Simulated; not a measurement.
# SiGe2: the cost of one run

Method: DFT PBE+D3(BJ), scalar-relativistic, plane waves, PAW.

8 further runs of the same task are left out: 8 set aside as unsound or not needed.

## Step 1: The structure to begin with

It takes space group P1 (No. 1, triclinic). Conventional cell: a = 4.023 Å, b = 4.023 Å, c = 17.784 Å, α = 90.00°, β = 90.00°, γ = 120.00°. Around Ge (site symmetry 1) lie 3 Ge at 2.42 Å and 1 Si at 2.94 Å. Around Ge (site symmetry 1) lie 3 Ge at 2.42 Å. Si (site symmetry 1) is surrounded by 1 Ge at 2.94 Å.

Structure file:

```cif
data_structure
_symmetry_space_group_name_H-M 'P 1'
_symmetry_Int_Tables_number 1
_cell_length_a 4.0227
_cell_length_b 4.0227
_cell_length_c 17.7843
_cell_angle_alpha 90.000
_cell_angle_beta 90.000
_cell_angle_gamma 120.000
_cell_volume 249.23
loop_
_atom_site_label
_atom_site_type_symbol
_atom_site_fract_x
_atom_site_fract_y
_atom_site_fract_z
_atom_site_occupancy
Ge1 Ge 0.33333 0.66667 0.26339 1
Ge2 Ge 0.66667 0.33333 0.22492 1
Si1 Si 0.33333 0.88889 0.42084 1
```

This is the geometry of the first run shown, built on a cell relaxed beforehand with the same method.

## Step 2: The scan

Atoms count from 1 in the order of the input.

Si is moved over the surface cell at a fixed height above a rigid substrate; the origin of the map has the adsorbate above Ge1; the height is held at 2.80 Å.

First coordinate, position of Si3 along the first surface vector, from above Ge1: 9 values from 0.000 to 0.889, periodic. Second coordinate, position of Si3 along the second surface vector, from above Ge1: 9 values from 0.000 to 0.889, periodic.

Nothing else is relaxed. Points are written as (first, second).

The two vectors of the plane (Å): (4.023, 0.000, 0.000); (-2.011, 3.484, 0.000).

## Step 3: Grid point (0/9, 2/9) of the map's two axes

A dipole layer in the vacuum cancels the field that periodic copies would set up if the slab's two faces differ.

The input, input.yaml:

```yaml
crystal:
  lattice:
    - [4.0226895335, 0.0, 0.0]
    - [-2.0113447668, 3.4837513276, 0.0]
    - [0.0, 0.0, 17.7842610211]
  atoms:
    - { symbol: Ge, position: [0.3333333333, 0.6666666667, 0.2633936274] }
    - { symbol: Ge, position: [0.6666666667, 0.3333333333, 0.2249179764] }
    - { symbol: Si, position: [0.3333333333, 0.8888888889, 0.4208362109], spin: 2.0 }
basis:
  ecutwfc: 420
kpoints:
  mp_grid: { grid: [9, 9, 1] }
hamiltonian:
  xc: pbe
  pseudopotentials: { kind: paw, paw: { folder: soft_1 } }
  dispersion: d3bj
scf:
  occupations: { method: gaussian, width: 0.1 }
output:
  forces: true
  eigenvalues: true
  populations: true
magnetization:
  spin_polarized: true
efield:
  axis: 3
  dipole_correction: true
  ramp_width: 0.04
```

On the command line:

```sh
dft run input.yaml --threads 1 --pin off --max-ram 3072MiB --backend cpu --events-out ev --progress --plain --runs-dir out
```

Q: Estimate wall time and peak memory on 1 thread of AMD EPYC 9R45 (Zen 5), shared host.

About 35 s, with a peak of 0.65 GiB.
